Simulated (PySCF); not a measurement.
**C5H2F4O2: a tour of settings**

Which settings matter for C5H2F4O2 (`O=C1O[C@@H](C(F)(F)F)C=C1F`)?

Programs: PySCF 2.14.0, with density-fitted response routines of our own. Each step states its level of theory. These are calculated values for one molecule in the gas phase, unless marked as measured. Atoms count from 0, in the outputs and in this text.

## 1. The molecule as given

13 atoms, charge 0, multiplicity 1; geometry from: GFN2-xTB.

Bonds of the start (Å): O0–C1 1.19, C1–O2 1.36, O2–C3 1.41, C3–C4 1.55, C4–F5 1.34, C4–F6 1.33, C4–F7 1.33, C3–C8 1.50, C8–C9 1.33, C9–F10 1.32, C9–C1 1.50, C3–H11 1.10, C8–H12 1.07.

## 2. Nuclear shieldings: PBE0/pcSseg-1

Job settings and geometry (Å):

```
{"job": {"kind": "nmr", "xc": "PBE0", "basis": "pcSseg-1"}, "charge": 0, "multiplicity": 1}
O      2.562614    -0.165428     1.549101
C      1.665467    -0.133965     0.773208
O      0.556498    -0.924021     0.852803
C     -0.338120    -0.651995    -0.200283
C     -1.670019    -0.128008     0.382001
F     -2.513860     0.191159    -0.607618
F     -1.490121     0.966555     1.118594
F     -2.275888    -1.035251     1.140674
C      0.324584     0.392811    -1.045276
C      1.479337     0.698611    -0.459038
F      2.383524     1.574749    -0.847680
H     -0.565519    -1.580765    -0.741252
H     -0.122885     0.796037    -1.932962
```

Method: GIAO PBE0/pcSseg-1 NMR shielding, non-relativistic, gas phase.

Started as:

```console
OMP_NUM_THREADS=1 python probes_run.py task.json out
```

The driver reads the jobs from task.json and runs them one after another.

Log:

```text
coarse grid: 13192 points
cycle   1  E = -740.3209156502  dE =  2.384e+00  |g| = 1.300e+00  |ddm| = 3.476e+00
cycle   2  E = -739.5610013111  dE =  7.599e-01  |g| = 2.436e+00  |ddm| = 2.490e+00
cycle   3  E = -740.5908471147  dE = -1.030e+00  |g| = 3.873e-01  |ddm| = 1.905e+00
cycle   4  E = -740.6167493278  dE = -2.590e-02  |g| = 1.319e-01  |ddm| = 3.280e-01
cycle   5  E = -740.6195751842  dE = -2.826e-03  |g| = 3.105e-02  |ddm| = 8.829e-02
cycle   6  E = -740.6197471595  dE = -1.720e-04  |g| = 1.075e-02  |ddm| = 2.789e-02
cycle   7  E = -740.6197660486  dE = -1.889e-05  |g| = 2.704e-03  |ddm| = 7.523e-03
cycle   8  E = -740.6197672714  dE = -1.223e-06  |g| = 6.061e-04  |ddm| = 2.248e-03
final grid: 135616 points
cycle   9  E = -740.7314301219  dE = -3.777e-05  |g| = 1.370e-02  |ddm| = 2.841e-02
cycle  10  E = -740.7313634886  dE =  6.663e-05  |g| = 2.369e-02  |ddm| = 2.420e-02
cycle  11  E = -740.7314621987  dE = -9.871e-05  |g| = 2.531e-03  |ddm| = 1.640e-02
cycle  12  E = -740.7314633202  dE = -1.121e-06  |g| = 4.372e-04  |ddm| = 1.843e-03
cycle  13  E = -740.7314633500  dE = -2.976e-08  |g| = 1.775e-04  |ddm| = 4.285e-04
cycle  14  E = -740.7314633554  dE = -5.462e-09  |g| = 4.658e-05  |ddm| = 1.517e-04
cycle  15  E = -740.7314633558  dE = -3.276e-10  |g| = 1.517e-05  |ddm| = 3.592e-05
converged SCF energy = -740.7314633558

GIAO shielding tensors (ppm)
atom      isotropic    diamagn.    paramagn.     s11        s22        s33       span
  0 O      -92.927     395.099    -488.026   -358.388   -235.966    315.571    673.959
  1 C       20.833     248.919    -228.087    -78.807     48.877     92.427    171.234
  2 O      125.368     399.801    -274.433    -72.955    212.794    236.266    309.220
  3 C      109.635     247.527    -137.891     94.324    105.787    128.795     34.471
  4 C       55.861     243.436    -187.575     51.513     55.285     60.784      9.271
  5 F      261.535     472.801    -211.266    180.696    263.205    340.704    160.009
  6 F      269.931     474.496    -204.566    192.845    279.102    337.845    144.999
  7 F      258.894     470.682    -211.788    179.517    257.401    339.764    160.247
  8 C       60.030     258.733    -198.703    -42.724     66.773    156.040    198.765
  9 C       21.803     253.548    -231.744    -78.047     69.040     74.418    152.465
 10 F      307.408     469.146    -161.739    194.586    275.112    452.525    257.939
 11 H       26.488      28.563      -2.075     23.610     25.333     30.520      6.910
 12 H       24.970      30.389      -5.418     22.689     24.697     27.525      4.836
```

Run time: 2 min. Hardware: 1 thread, shared host.

The references, computed at this level on geometries of the same kind, shield at (ppm): ¹H TMS 31.72, ¹³C TMS 186.9, ¹⁹F CFCl3 170.9, ¹⁷O H2O 336.1. Their shielding less the atom's gives the shift. The references are single molecules in the gas phase, so shifts against H2O, NH3, PH3, H3PO4 or CFCl3 are not on the usual liquid scales and can be off by tens of ppm. Atoms listed in one row are averaged.

```csv
atoms,environment,σ (ppm),δ (ppm),δ scaled to CDCl3
C1,ester carbonyl carbon,20.8,166.1,160.2
C9,α carbon of a C=C–C=O unit,21.8,165.1,159.2
C4,CF3 carbon,55.9,131.1,126.0
C8,β carbon of a C=C–C=O unit,60.0,126.9,121.9
C3,allylic sp3 CH bonded to O,109.6,77.3,73.5
H12,hydrogen on a β carbon of a C=C–C=O unit,24.97,6.75,6.47
H11,hydrogen on an allylic sp3 CH bonded to O,26.49,5.23,5.04
O0,ester carbonyl oxygen,-92.9,429.0,–
O2,ester alkoxy oxygen,125.4,210.7,–
"F5, F6, F7",fluorine of a CF3 group,263.5,-92.5,–
F10,vinylic fluorine,307.4,-136.5,–
```


Charges from the same density, by scheme (e):

```
     atoms  Mulliken    IAO  Hirshfeld  ESP fit
        O0     -0.34  -0.39      -0.24    -0.47
        C1      0.51   0.50       0.19     0.69
        O2     -0.43  -0.33      -0.10    -0.34
        C3     -0.02   0.04       0.03    -0.06
        C4      0.85   0.81       0.26     0.46
F5, F6, F7     -0.26  -0.27      -0.08    -0.15
        C8     -0.13  -0.21      -0.06    -0.31
        C9      0.23   0.24       0.09     0.16
       F10     -0.22  -0.22      -0.05    -0.12
```

Mayer bond orders: O0–C1 2.03, C1–O2 1.02, O2–C3 0.91, C3–C4 0.91, C4–F5 0.99, C4–F6 1.03, C4–F7 1.03, C3–C8 1.02, C8–C9 1.74, C9–F10 1.02, C9–C1 0.97.

Ring of atoms C1, O2, C3, C8, C9: NICS(0) -6.8, NICS(1) -4.5, NICS(1)zz -6.6 ppm (means of both faces).

The fields below are evaluated on a grid from the run's orbitals.

Frontier orbitals at PBE0/pcSseg-1, with the share of their density that lies nearest to each atom:

| orbital | energy (eV) | lies on |
| --- | --- | --- |
| HOMO | -8.90 | C8, C9 about 26 % each; O0 19 %; F10 10 % |
| LUMO | -2.09 | C8 25 %; C1, C9 about 19 % each; O0 15 % |

ELF in a plane through or near 7 of the atoms.

Ten even steps from ' ' (0.00) to '@' (1.00):
```
                                                        
                                                        
                                                        
            ..--==--                                    
          ::++####**..    ....                          
        --**%%%%%%##..  --##**--    --++++--..          
      ..++##%%--==##--::**%%%%==    **%%%%##--..        
      ..==**######::::**%%%%##::  ..**==++%%**--        
        ..::::--==--::++++**++--**++++####%%**--        
              ..**@@%%==  ::==**@@##..++--..            
        ..::::::==::::++==####**####++****==::          
        ==**##****..==%%====##==....++****%%**--        
      ..==##%%##**==##%%::::**--  ..##%%%%%%++::        
        ::++####==  ..==%%@@@@**    ++##**==..          
          ::====::    ==@@@@@@@@    ..::::              
                      ::@@@@@@%%                        
                        --**++..                        
                                                        
                                                        
                                                        
```
The map spans 10.6 Å across and 9.4 Å up, centred on the molecule. Atoms in the plane (x, y in Å): O0 (-2.4, 1.8), C1 (-1.6, 1.0), F5 (2.4, -0.9), F7 (2.5, 1.2), C8 (-0.4, -1.1), C9 (-1.6, -0.5), H12 (-0.1, -2.1).

On the surface of density 0.002 e/bohr³ the electrostatic potential runs from -1.44 V near O0 to 1.86 V near H12.

## 3. TDDFT and polarisability: PBE0/def2-SVPD

The job, as its differences from that of step 2:

```diff
@@ -1,2 +1,2 @@
-{"job": {"kind": "nmr", "xc": "PBE0", "basis": "pcSseg-1"}, "charge": 0, "multiplicity": 1}
+{"job": {"kind": "uv", "xc": "PBE0", "basis": "def2-SVPD", "nstates": 6, "ntriplets": 2}, "charge": 0, "multiplicity": 1}
 O      2.562614    -0.165428     1.549101
```

Level: TDDFT PBE0/def2-SVPD, vertical, gas phase, core orbitals frozen in the response.

Log:

```text
coarse grid: 13192 points
cycle   1  E = -739.8905323924  dE =  2.305e+00  |g| = 1.232e+00  |ddm| = 5.628e+00
cycle   2  E = -739.1639688883  dE =  7.266e-01  |g| = 2.331e+00  |ddm| = 3.900e+00
cycle   3  E = -740.1467837938  dE = -9.828e-01  |g| = 3.685e-01  |ddm| = 3.040e+00
cycle   4  E = -740.1713031528  dE = -2.452e-02  |g| = 1.226e-01  |ddm| = 4.933e-01
cycle   5  E = -740.1738877498  dE = -2.585e-03  |g| = 3.116e-02  |ddm| = 1.506e-01
cycle   6  E = -740.1740689319  dE = -1.812e-04  |g| = 9.696e-03  |ddm| = 5.671e-02
cycle   7  E = -740.1740850717  dE = -1.614e-05  |g| = 2.562e-03  |ddm| = 1.359e-02
cycle   8  E = -740.1740862639  dE = -1.192e-06  |g| = 5.881e-04  |ddm| = 3.659e-03
final grid: 135616 points
cycle   9  E = -740.2859120998  dE = -2.911e-05  |g| = 1.299e-02  |ddm| = 1.288e-01
cycle  10  E = -740.2858486480  dE =  6.345e-05  |g| = 2.256e-02  |ddm| = 3.999e-02
cycle  11  E = -740.2859424765  dE = -9.383e-05  |g| = 2.372e-03  |ddm| = 2.589e-02
cycle  12  E = -740.2859435266  dE = -1.050e-06  |g| = 3.627e-04  |ddm| = 2.567e-03
cycle  13  E = -740.2859435483  dE = -2.165e-08  |g| = 1.598e-04  |ddm| = 6.924e-04
cycle  14  E = -740.2859435530  dE = -4.659e-09  |g| = 4.000e-05  |ddm| = 2.509e-04
cycle  15  E = -740.2859435532  dE = -2.601e-10  |g| = 1.470e-05  |ddm| = 6.713e-05
converged SCF energy = -740.2859435532

Static polarisability (au): isotropic 65.542, principal 48.370 62.091 86.164

Singlet excitations
state   eV       nm        f      main configurations
  1   4.9986    248.0   0.00011   H-1->L 0.86, H->L 0.11
  2   6.3055    196.6   0.27923   H->L 0.84, H-1->L 0.11
  3   6.7325    184.2   0.01994   H-2->L 0.97
  4   7.5196    164.9   0.00176   H-3->L 0.93
  5   8.0794    153.5   0.00898   H->L+1 0.81, H->L+2 0.13
  6   8.2623    150.1   0.00271   H-1->L+4 0.41, H-1->L+1 0.19

Triplet excitations (Tamm-Dancoff, eV): 3.9510 4.5347
```

Run time: 2.8 min. Hardware: 1 thread, shared host.

The orbitals next to the gap, with their largest atomic shares:

```csv
orbital,eV,atoms
HOMO−3,-11.46,"O2 36 %, C3 13 %, C8 13 %"
HOMO−2,-9.97,"O2 46 %, O0 20 %, C1 6 %"
HOMO−1,-9.06,"O0 59 %, C1 10 %, C9 10 %"
HOMO,-8.99,"C8 26 %, C9 23 %, O0 17 %"
LUMO,-2.19,"C8 26 %, C9 19 %, C1 16 %"
LUMO+1,0.34,"C8 16 %, H11 13 %, C3 13 %"
LUMO+2,0.71,"C9 21 %, F10 16 %, H11 9 %"
```

With each of the 6 states as a Gaussian band of 0.4 eV half-width at 1/e, the curve within the window shown has maxima at 197 nm (ε 12,000), 153 nm (ε 460) L/(mol cm). Beyond the last state computed it falls off for lack of states. The curve at chosen wavelengths:

| nm | ε (L/mol/cm) |
| --- | --- |
| 145 | 147 |
| 150 | 397 |
| 156 | 414 |
| 161 | 230 |
| 167 | 138 |
| 172 | 293 |
| 178 | 1271 |
| 183 | 3526 |
| 189 | 8057 |
| 194 | 11124 |
| 200 | 10761 |
| 205 | 7656 |
| 211 | 3685 |
| 216 | 1592 |
| 222 | 461 |
| 227 | 140 |
| 233 | 30 |
| 238 | 10 |
| 244 | 5 |
| 249 | 5 |
| 255 | 4 |
| 260 | 3 |
| 266 | 2 |
| 271 | 1 |
| 277 | 1 |
| 282 | 0 |

Leading natural transition orbitals of singlet state 2: the hole lies on C8, C9 about 27 % each; O0 13 %; F10 13 %; the particle on C1, C8 about 22 % each; O0 18 %; C9 15 %.

Leading natural transition orbitals of singlet state 1: the hole lies on O0 71 %; O2 9 %; C9 9 %; the particle on C1, C8 about 24 % each; O0 19 %; C9 14 %.

Further results of this job:

```
           property  computed
  dipole moment (D)      4.05
polarisability (Å³)      9.71
 HOMO–LUMO gap (eV)      6.80
      −ε(HOMO) (eV)      8.99
```

## 4. Nuclear shieldings: KT3/pcSseg-1

The job, as its differences from that of step 3:

```diff
@@ -1,2 +1,2 @@
-{"job": {"kind": "uv", "xc": "PBE0", "basis": "def2-SVPD", "nstates": 6, "ntriplets": 2}, "charge": 0, "multiplicity": 1}
+{"job": {"kind": "nmr", "xc": "KT3", "basis": "pcSseg-1", "pop": false, "scf": {"conv": 1e-07}, "grid": 1}, "charge": 0, "multiplicity": 1}
 O      2.562614    -0.165428     1.549101
```

Level: GIAO KT3/pcSseg-1 NMR shielding, non-relativistic, gas phase.

Log:

```text
final grid: 62408 points
cycle   1  E = -750.8421653896  dE =  2.247e+00  |g| = 1.541e+00  |ddm| = 3.487e+00
cycle   2  E = -748.7470409858  dE =  2.095e+00  |g| = 3.569e+00  |ddm| = 4.184e+00
cycle   3  E = -751.1022254146  dE = -2.355e+00  |g| = 7.771e-01  |ddm| = 3.668e+00
cycle   4  E = -751.2225514234  dE = -1.203e-01  |g| = 2.832e-01  |ddm| = 7.935e-01
cycle   5  E = -751.2355213872  dE = -1.297e-02  |g| = 1.207e-01  |ddm| = 2.750e-01
cycle   6  E = -751.2383786324  dE = -2.857e-03  |g| = 3.587e-02  |ddm| = 1.204e-01
cycle   7  E = -751.2386172720  dE = -2.386e-04  |g| = 1.391e-02  |ddm| = 3.371e-02
cycle   8  E = -751.2386508328  dE = -3.356e-05  |g| = 5.329e-03  |ddm| = 1.162e-02
cycle   9  E = -751.2386571006  dE = -6.268e-06  |g| = 1.738e-03  |ddm| = 6.233e-03
cycle  10  E = -751.2386577636  dE = -6.630e-07  |g| = 5.363e-04  |ddm| = 1.808e-03
cycle  11  E = -751.2386578187  dE = -5.510e-08  |g| = 1.237e-04  |ddm| = 4.465e-04
converged SCF energy = -751.2386578187

GIAO shielding tensors (ppm)
atom      isotropic    diamagn.    paramagn.     s11        s22        s33       span
  0 O      -58.795     396.087    -454.882   -288.277   -190.943    302.834    591.112
  1 C       30.171     250.314    -220.143    -57.128     50.316     97.324    154.452
  2 O      120.525     400.160    -279.635    -68.433    196.926    233.082    301.515
  3 C      108.964     249.190    -140.226     93.529    106.746    126.616     33.087
  4 C       56.032     245.209    -189.177     49.924     56.110     62.062     12.138
  5 F      250.846     474.224    -223.378    172.602    246.993    332.943    160.340
  6 F      259.778     476.055    -216.276    185.677    264.278    329.380    143.703
  7 F      247.648     472.037    -224.389    171.613    239.871    331.460    159.846
  8 C       69.159     258.044    -188.884    -19.659     72.450    154.687    174.346
  9 C       30.826     254.261    -223.435    -54.610     72.324     74.763    129.373
 10 F      292.658     470.030    -177.372    177.882    264.285    435.809    257.927
 11 H       26.576      29.124      -2.548     23.839     25.548     30.340      6.502
 12 H       25.285      31.267      -5.982     23.207     25.102     27.547      4.339
```

Run time: 78 s. Hardware: 1 thread, shared host.

In short: δ C1 154.6, C9 153.9, C4 128.7, C8 115.6, H12 6.47, H11 5.18 ppm.

## 5. Shielding tensors: BHandHLYP/pcSseg-1

The job, as its differences from that of step 4:

```diff
@@ -1,2 +1,2 @@
-{"job": {"kind": "nmr", "xc": "KT3", "basis": "pcSseg-1", "pop": false, "scf": {"conv": 1e-07}, "grid": 1}, "charge": 0, "multiplicity": 1}
+{"job": {"kind": "nmr", "xc": "BHandHLYP", "basis": "pcSseg-1", "pop": true, "scf": {"aux": "def2-qzvpp-jkfit"}, "grid": 4}, "charge": 0, "multiplicity": 1}
 O      2.562614    -0.165428     1.549101
```

Level: GIAO BHandHLYP/pcSseg-1 NMR shielding, non-relativistic, gas phase.

Log:

```text
final grid: 346320 points
cycle   1  E = -740.7941384919  dE =  2.644e+00  |g| = 1.357e+00  |ddm| = 3.433e+00
cycle   2  E = -740.5249687708  dE =  2.692e-01  |g| = 1.890e+00  |ddm| = 2.001e+00
cycle   3  E = -741.1255488212  dE = -6.006e-01  |g| = 2.350e-01  |ddm| = 1.332e+00
cycle   4  E = -741.1339395024  dE = -8.391e-03  |g| = 1.074e-01  |ddm| = 1.999e-01
cycle   5  E = -741.1358922724  dE = -1.953e-03  |g| = 1.570e-02  |ddm| = 7.014e-02
cycle   6  E = -741.1359382940  dE = -4.602e-05  |g| = 6.819e-03  |ddm| = 1.615e-02
cycle   7  E = -741.1359478360  dE = -9.542e-06  |g| = 2.074e-03  |ddm| = 5.940e-03
cycle   8  E = -741.1359489471  dE = -1.111e-06  |g| = 6.127e-04  |ddm| = 2.670e-03
cycle   9  E = -741.1359490721  dE = -1.250e-07  |g| = 2.091e-04  |ddm| = 1.001e-03
cycle  10  E = -741.1359490816  dE = -9.539e-09  |g| = 1.207e-04  |ddm| = 2.639e-04
cycle  11  E = -741.1359490848  dE = -3.193e-09  |g| = 2.595e-05  |ddm| = 1.289e-04
cycle  12  E = -741.1359490850  dE = -1.487e-10  |g| = 6.974e-06  |ddm| = 2.820e-05
converged SCF energy = -741.1359490850

GIAO shielding tensors (ppm)
atom      isotropic    diamagn.    paramagn.     s11        s22        s33       span
  0 O     -104.623     395.463    -500.086   -384.321   -254.333    324.784    709.105
  1 C       18.137     248.253    -230.116    -90.047     52.159     92.298    182.345
  2 O      140.323     400.933    -260.610    -51.514    227.662    244.823    296.338
  3 C      110.889     246.228    -135.340     96.691    105.733    130.243     33.552
  4 C       60.212     242.165    -181.953     56.422     60.844     63.371      6.949
  5 F      276.565     473.320    -196.755    193.009    279.470    357.215    164.206
  6 F      284.417     475.164    -190.747    203.634    293.920    355.698    152.064
  7 F      273.452     471.210    -197.757    190.405    273.370    356.583    166.178
  8 C       57.677     259.033    -201.356    -52.269     68.635    156.664    208.933
  9 C       20.408     253.451    -233.043    -88.582     72.129     77.677    166.259
 10 F      328.591     470.062    -141.470    223.579    303.691    458.504    234.925
 11 H       26.725      28.472      -1.747     23.760     25.476     30.938      7.178
 12 H       25.091      30.229      -5.137     22.686     24.862     27.725      5.039
```

Wall time 3.1 min (1 thread, shared host).

This run: δ C1 168.4, C9 166.2, C8 128.9, C4 126.4, H12 6.80, H11 5.17 ppm.

(Continued in part 2 of 2.)
